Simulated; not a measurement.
# Sodium, simple cubic: HSE06 at the PBE geometry

How do the levels change when part of the exchange is made exact, and what does it cost? Spin polarisation is left out. The geometry was relaxed under PBE beforehand and is kept. Exact exchange is dear, so the k-mesh is coarse, and PBE is run on the same mesh for comparison.

Method: DFT, plane waves (420 eV) with PBE-made PAW files, scalar-relativistic; functionals as named at each step, in the unnamed code.

## Step 1: The system as given

The structure is cubic, space group Pm-3m (No. 221). Conventional cell: a = 3.414 Å, b = 3.414 Å, c = 3.414 Å, α = 90.00°, β = 90.00°, γ = 90.00°. Na (site symmetry m-3m) has 6 Na at 3.41 Å as nearest neighbours.

As a file:

```cif
data_structure
_symmetry_space_group_name_H-M 'P 1'
_symmetry_Int_Tables_number 1
_cell_length_a 3.4144
_cell_length_b 3.4144
_cell_length_c 3.4144
_cell_angle_alpha 90.000
_cell_angle_beta 90.000
_cell_angle_gamma 90.000
_cell_volume 39.81
loop_
_atom_site_label
_atom_site_type_symbol
_atom_site_fract_x
_atom_site_fract_y
_atom_site_fract_z
_atom_site_occupancy
Na1 Na 0.00000 0.00000 0.00000 1
```

## Step 2: PBE, coarse mesh

The run with PBE.

Input file input.yaml:

```yaml
crystal:
  lattice:
    - [3.4144329941, 0.0, 0.0]
    - [0.0, 3.4144329941, 0.0]
    - [0.0, 0.0, 3.4144329941]
  atoms:
    - { symbol: Na, position: [0.0, 0.0, 0.0] }
hamiltonian:
  xc: pbe
  pseudopotentials:
    kind: paw
    paw:
      Na: "pseudopotentials/Na.paw"
basis:
  ecutwfc: 420
  fft_grid_basis: typed
kpoints:
  mp_grid: { grid: [5, 5, 5], shift: [0, 0, 0] }
magnetization:
  spin_polarized: false
scf:
  occupations: { method: fermi_dirac, width: 0.1 }
```

On the command line:

```
$ dft run input.yaml --threads 4 --pin off --max-ram 8192MiB --backend cpu --events-out ev --progress --plain --runs-dir out
```

The log of the run:

```text
Warning: RAYON_NUM_THREADS=4 ignored (pool sized by the plan → 4); use --threads N
Engine: dft, aarch64-unknown-linux-gnu
Pseudopotentials: kind: paw
Pseudopotential: Na, paw, valence charge 9, recommended cutoff 420 eV (normal), <dir>
Functional definition: PBE
  parameter kappa = 0.804
  parameter beta = 0.06672455060314922
  exchange = pbe_x(kappa = kappa, mu = beta*pi^2/3)
  correlation = pbe_c(beta = beta)
Crystal: 1 atoms, lattice volume = 39.807 Å³
Basis set: ecut = 420 eV, 751 PW (Γ)
Bands: 9, of which v1, the nominal top of the filled ones, is band 5 counted from 1 (4 counted from 0)
Symmetry: 48 space group operations
Space group: Pm-3m (ITA 221), of the structure as read, at distance tolerance 3.4e-5 Å
k-points: 10 of 125
Non-local potential: Na, projectors of the file, l = 0: 3, l = 1: 2, l = 2: 1
PAW form: soft (Blöchl's): semilocal exchange-correlation on the pseudo side does not see the compensation charge
PAW one-centre angular grid: Na, 110 points (default); XC on 64 Gauss nodes
Initial density: superposition of atomic densities (neutral atoms: chi_scale 0, normalization atom), corrected by the library's trained network
Initial wavefunctions: pseudopotential atomic-orbital guess
Functional: x = pbe(κ = 0.804, μ = 0.2195149727645171), c = pbe(β = 0.06672455060314922)
SCF iter   1: F=—  HF=-1486.288928 eV  |F-HF|=—  |Δ(HF+E_count)|=         —  Δρ=5.34e-4  dr2=1.49e-4  ethr=1.77e-3  ⟨swp⟩=5.2  Hψ=582  notcnv=0
preconditioner: auto → none  [insulator: Δε(μ)=0.508 eV  Ē_g=7.557 eV  σ=0.100 eV  W_gap=0.73  n_scr=6 (ndim 8)  ℏωp=5.9 eV  f_vac=0.000  D(μ)=0.79/eV (n_scr^D=6)  ε∞_Penn≈1.6]
SCF iter   2: F=—  HF=-1486.288818 eV  |F-HF|=—  |Δ(HF+E_count)|=   1.10e-4  Δρ=2.32e-4  dr2=2.96e-5  ethr=1.66e-6  ⟨swp⟩=2.0  Hψ=216  notcnv=0
SCF iter   3: F=—  HF=-1486.288848 eV  |F-HF|=—  |Δ(HF+E_count)|=   3.04e-5  Δρ=1.35e-4  dr2=3.49e-6  ethr=3.28e-7  ⟨swp⟩=2.0  Hψ=126  notcnv=0
SCF iter   4: F=—  HF=-1486.288849 eV  |F-HF|=—  |Δ(HF+E_count)|=   5.13e-7  Δρ=4.57e-5  dr2=3.79e-7  ethr=3.88e-8  ⟨swp⟩=2.4  Hψ=136  notcnv=0
iter 5 did not close the SCF: its close was put off for the readings that it lacked (scf_convergence_deferred on its scf_iter line)
SCF iter   5: F=-1486.288849 eV  HF=-1486.288849 eV  |F-HF|=3.68e-10  |Δ(HF+E_count)|=   1.35e-7  Δρ=1.76e-6  dr2=7.67e-10  ethr=4.22e-9  ⟨swp⟩=2.0  Hψ=134  notcnv=0
SCF iter   6: F=-1486.288849 eV  HF=-1486.288849 eV  |F-HF|=1.98e-11  |Δ(HF+E_count)|=   1.69e-9  Δρ=3.31e-7  dr2=2.23e-11  ethr=8.52e-12  ⟨swp⟩=1.0  Hψ=241  notcnv=0
SCF 1 converged in 6 iterations: F = -1486.288849 eV  dr2 = 2.23e-11
SCF converged after 6 iterations
Free energy (F): -1486.288849 eV
Harris-Foulkes:  -1486.288849 eV  (|F-HF|=1.98e-11)
Internal energy: -1486.263791 eV  (E = F + TS)
E sigma→0 (E₀):  -1486.276320 eV
Entropy (-TS):   -0.025058 eV (-25.058 meV/atom)
Fermi energy:    1.327622 eV
--- Per-component energies (eV) ---
  E_band       = -245.295198
  E_kinetic    = 120.099121
  E_local      = -1479.450897  (includes V_loc(G=0)·N_el)
  E_nonlocal   = 115.108542
  E_hartree    = 544.024037
  E_xc         = -38.262352
  E_vxc        = -49.158955  (∫ρ·V_xc dr)
  E_paw        = -263.171397  (= ΣΔE_a)
  E_vpaw       = -39.940943  (= ΣTr[D̂ρ^β])
  E_aug_tail   = -0.000030  (compensation charges beyond the density's cutoff)
  E_ewald      = -484.610814
  E_smearing   = -0.025058  (= −TS)
  E_closure    = 0.000000  (closes the sum)
  Σ components = -1486.288849   (vs F -1486.288849, Δ=0.00e0)
```

It took 0.16 s on 4 threads of Arm Neoverse V2, shared host; peak memory 0.23 GiB.

## Step 3: HSE06 on the coarse mesh

The run with HSE06.

Changes to input.yaml since step 2:

```diff
@@ -8,3 +8,3 @@
 hamiltonian:
-  xc: pbe
+  xc: hse06
   pseudopotentials:
```

On the command line:

```
$ dft run input.yaml --threads 4 --pin off --max-ram 8192MiB --backend cpu --events-out ev --progress --plain --runs-dir out
```

The log of the run:

```text
Warning: RAYON_NUM_THREADS=4 ignored (pool sized by the plan → 4); use --threads N
[... 3 set-up lines as earlier in the session ...]
Functional definition: HSE06
  parameter a = 0.25
  parameter omega = 0.11/bohr
  exchange = pbe_x - a*pbe_x_sr(omega) + a*exact_x_sr(omega)
  correlation = pbe_c
Crystal: 1 atoms, lattice volume = 39.807 Å³
Basis set: ecut = 420 eV, 751 PW (Γ)
Bands: 9, of which v1, the nominal top of the filled ones, is band 5 counted from 1 (4 counted from 0)
[... 2 set-up lines as earlier in the session ...]
k-points: 10 of 125
[... 2 set-up lines as earlier in the session ...]
PAW frozen core: Na, regenerated for the run's functional, and the local potential with it (the file was generated under x = pbe(κ = 0.804, μ = 0.2195149727645171), c = pbe(β = 0.06672455060314922))
PAW one-centre angular grid: Na, 110 points (default); XC on 96 Gauss nodes
[... 2 set-up lines as earlier in the session ...]
Functional: x = pbe(κ = 0.804, μ = 0.2195149727645171), c = pbe(β = 0.06672455060314922), warm-up for x = pbe(κ = 0.804, μ = 0.2195149727645171) + 0.25 (exact − pbe) at short range (hse, ω = 0.20786987370883472 Å⁻¹), c = pbe(β = 0.06672455060314922); HSE06 as pw.x's `hse` composes it (authors' and Libxc's form: `xc: wpbeh`)
SCF iter   1: F=—  HF=-1486.288509 eV  |F-HF|=—  |Δ(HF+E_count)|=         —  Δρ=4.26e-4  dr2=1.22e-4  ethr=1.77e-3  ⟨swp⟩=9.4  Hψ=464  notcnv=0
preconditioner: auto → none  [insulator: Δε(μ)=0.508 eV  Ē_g=7.558 eV  σ=0.100 eV  W_gap=0.73  n_scr=6 (ndim 8)  ℏωp=5.9 eV  f_vac=0.000  D(μ)=0.79/eV (n_scr^D=6)]
SCF iter   2: F=—  HF=-1486.288645 eV  |F-HF|=—  |Δ(HF+E_count)|=   1.36e-4  Δρ=2.21e-4  dr2=3.02e-5  ethr=1.36e-6  ⟨swp⟩=3.0  Hψ=183  notcnv=0
iter 3 solved again at ethr=1.01e-9 eV; its pass at ethr=3.35e-7 eV (dr2=9.07e-8 eV) is discarded
SCF iter   3: F=—  HF=-1486.288680 eV  |F-HF|=—  |Δ(HF+E_count)|=   3.55e-5  Δρ=2.51e-5  dr2=7.44e-8  ethr=1.01e-9  ⟨swp⟩=3.1  Hψ=316  notcnv=0
eigensolver tolerance schedule: the retry pair's looser diagonalisation over-reported the residual by 0.22 of it (diagonalisation noise at 0.22 of the residual, at the tolerance the schedule requests for it); recorded, not acted on — ethr = c·dr2/N_el stays at c = 1.0e-1
SCF iter   4: F=—  HF=-1486.288680 eV  |F-HF|=—  |Δ(HF+E_count)|=   4.76e-8  Δρ=4.98e-6  dr2=5.06e-9  ethr=8.26e-10  ⟨swp⟩=3.0  Hψ=177  notcnv=0
SCF iter   5: F=-1486.288680 eV  HF=-1486.288680 eV  |F-HF|=3.32e-11  |Δ(HF+E_count)|=   5.95e-9  Δρ=5.78e-7  dr2=8.25e-11  ethr=5.62e-11  ⟨swp⟩=2.7  Hψ=144  notcnv=0
SCF 1 converged in 5 iterations: F = -1486.288680 eV  dr2 = 8.25e-11
Initial density: handed on by an earlier stage of this run
Initial wavefunctions: those handed on with the density
Functional: x = pbe(κ = 0.804, μ = 0.2195149727645171) + 0.25 (exact − pbe) at short range (hse, ω = 0.20786987370883472 Å⁻¹), c = pbe(β = 0.06672455060314922); HSE06 as pw.x's `hse` composes it (authors' and Libxc's form: `xc: wpbeh`)
Exchange kernel: α = 0.2500, screened, ω = 0.2079 Å⁻¹, Wigner–Seitz truncation, v(0) = 1039.6829 eV·Å³, q-mesh 5×5×5, nearest image of the exchange supercell L = 17.07 Å, pair-density grid 15×15×15, without the augmentation charges, whose exchange is taken in its separable form by FFT convolution over the k-point mesh (sized by the pseudopotential files, 24×24×24 at the most), smooth part of the exact exchange by density-matrix convolution
Frozen-core exchange: fock
iter 1 solved again at ethr=4.82e-5 eV; its pass at ethr=1.00e-1 eV (dr2=4.34e-3 eV) is discarded
SCF iter   1: F=—  HF=-1486.419653 eV  |F-HF|=—  |Δ(HF+E_count)|=         —  Δρ=4.73e-3  dr2=4.63e-3  ethr=4.82e-5  ⟨swp⟩=3.9  Hψ=404  notcnv=0
preconditioner: auto → none  [insulator: Δε(μ)=0.587 eV  Ē_g=8.172 eV  σ=0.100 eV  W_gap=0.75  n_scr=6 (ndim 8)  ℏωp=5.9 eV  f_vac=0.000  D(μ)=0.73/eV (n_scr^D=0)]
SCF iter   2: F=—  HF=-1486.416507 eV  |F-HF|=—  |Δ(HF+E_count)|=   3.15e-3  Δρ=7.39e-4  dr2=2.19e-4  ethr=4.68e-5  ⟨swp⟩=3.0  Hψ=177  notcnv=0
SCF iter   3: F=—  HF=-1486.417316 eV  |F-HF|=—  |Δ(HF+E_count)|=   8.09e-4  Δρ=4.89e-4  dr2=6.08e-5  ethr=1.51e-6  ⟨swp⟩=3.0  Hψ=163  notcnv=0
SCF iter   4: F=—  HF=-1486.417293 eV  |F-HF|=—  |Δ(HF+E_count)|=   2.22e-5  Δρ=9.17e-5  dr2=3.47e-6  ethr=6.48e-7  ⟨swp⟩=3.0  Hψ=175  notcnv=0
SCF iter   5: F=-1486.417297 eV  HF=-1486.417298 eV  |F-HF|=5.78e-8  |Δ(HF+E_count)|=   4.06e-6  Δρ=1.68e-5  dr2=1.63e-7  ethr=3.32e-8  ⟨swp⟩=3.0  Hψ=181  notcnv=0
SCF 2 stopped early in 5 iterations: F = -1486.417297 eV  dr2 = 1.63e-7
hybrid outer 1: dexx = +8.725e-4 eV, tail = 5.31e-6 eV
Exchange kernel: α = 0.2500, screened, ω = 0.2079 Å⁻¹, Wigner–Seitz truncation, v(0) = 1039.6829 eV·Å³, q-mesh 5×5×5, nearest image of the exchange supercell L = 17.07 Å, pair-density grid 15×15×15, without the augmentation charges, whose exchange is taken in its separable form by FFT convolution over the k-point mesh (sized by the pseudopotential files, 24×24×24 at the most), smooth part of the exact exchange by density-matrix convolution
Frozen-core exchange: fock
SCF iter   1: F=—  HF=-1486.417220 eV  |F-HF|=—  |Δ(HF+E_count)|=         —  Δρ=4.97e-5  dr2=4.75e-7  ethr=2.95e-7  ⟨swp⟩=4.3  Hψ=239  notcnv=0
preconditioner: auto → none  [insulator: Δε(μ)=0.587 eV  Ē_g=8.173 eV  σ=0.100 eV  W_gap=0.75  n_scr=6 (ndim 8)  ℏωp=5.9 eV  f_vac=0.000  D(μ)=0.73/eV (n_scr^D=0)]
iter 2 solved again at ethr=1.16e-11 eV; its pass at ethr=4.75e-9 eV (dr2=1.05e-9 eV) is discarded
SCF iter   2: F=-1486.417220 eV  HF=-1486.417220 eV  |F-HF|=1.79e-9  |Δ(HF+E_count)|=   2.76e-7  Δρ=3.33e-6  dr2=8.72e-9  ethr=1.16e-11  ⟨swp⟩=3.3  Hψ=365  notcnv=0
SCF 3 converged in 2 iterations: F = -1486.417220 eV  dr2 = 8.72e-9
hybrid outer 2: dexx = +4.931e-8 eV, tail = 2.41e-8 eV, Δε = 2.28e-3 eV (about 2.27e-4 eV left of the loop's levels)
hybrid SCF converged: 2 outer / 7 inner (+5 warm-up), last move |dexx| = 4.93e-8 eV, tail = 2.41e-8 eV
Stability not checked: this state was not tested for a lower state beside it, because the functional holds exact exchange (a hybrid, or Hartree-Fock), whose exchange loop this test does not read (fock_operator; see scf.lower_state_search)
Free energy (F): -1486.417220 eV
Frozen-core exchange: fock
Harris-Foulkes:  -1486.417220 eV  (|F-HF|=1.79e-9)
Internal energy: -1486.394184 eV  (E = F + TS)
E sigma→0 (E₀):  -1486.405702 eV
Entropy (-TS):   -0.023036 eV (-23.036 meV/atom)
Fermi energy:    1.348011 eV
--- Per-component energies (eV) ---
  E_band       = -272.562849
  E_kinetic    = 120.437409
  E_local      = -1481.595304  (includes V_loc(G=0)·N_el)
  E_nonlocal   = 115.304382
  E_hartree    = 545.580524
  E_xc         = -30.915010
  E_vxc        = -39.307359  (∫ρ·V_xc dr)
  E_exx        = -42.479987  (= α·E_x^exact, valence–valence)
  E_paw        = -228.081441  (= ΣΔE_a)
  E_vpaw       = 6.399032  (= ΣTr[D̂ρ^β])
  E_aug_tail   = -0.000030  (compensation charges beyond the density's cutoff)
  E_ewald      = -484.610814
  E_core_change = -0.033912  (= ΣΔE_core)
  E_smearing   = -0.023036  (= −TS)
  E_closure    = -0.000000  (closes the sum)
  Σ components = -1486.417220   (vs F -1486.417220, Δ=0.00e0)
--- Band table (eV; the first three rows and the last of 10) ---
  k-point 0: bands = ["-56.4645", "-26.6039", "-26.6039", "-26.6039", "-2.2039", "10.1662", "10.1662"]
  k-point 1: bands = ["-56.4638", "-26.6193", "-26.6025", "-26.6025", "-1.5680", "6.7551", "10.6587"]
  k-point 2: bands = ["-56.4626", "-26.6440", "-26.6003", "-26.6003", "0.2767", "3.1497", "12.0042"]
  k-point 9: bands = ["-56.4590", "-26.6342", "-26.6337", "-26.6337", "4.7178", "6.9421", "6.9421"]
  guard bands above this table: 2 of the run's 9 bands. The solve was not asked for them (output.publish_guard_bands: true or output.eigenvalues: true publishes all)
```

It took 1.6 s on 4 threads of Arm Neoverse V2, shared host; peak memory 0.57 GiB.

## Step 4: The functionals compared

```csv
functional,gap on the mesh,Fermi energy (eV),SCF cycles,exchange loops,CPU time
PBE,none (levels filled in part),1.328,6,-,0.31 s
HSE06,none (levels filled in part),1.348,12,2,4.5 s
```

## Step 5: Outcome

```
                         quantity                         value
                         PBE: gap  none (levels filled in part)
                       HSE06: gap  none (levels filled in part)
HSE06: SCF cycles, exchange loops                         12, 2
 HSE06: CPU time over that of PBE                            14
           HSE06: relative to bcc                 +118 meV/atom
```

In words: Neither PBE nor HSE06 shows a clean gap on this mesh. The hybrid took 14 times as much CPU time as PBE on the same settings. HSE06 needed 2 outer loops of the exchange operator. To compare with dense-mesh energies, the change of PBE from this mesh and smearing to its dense run (-21.0 meV/atom, from a run not shown) is added. Under HSE06 it lies 118 meV/atom above bcc (computed apart in the same way); on such meshes a few tens of meV are uncertain for metals. The total energies in the logs cannot be compared from one functional to another.
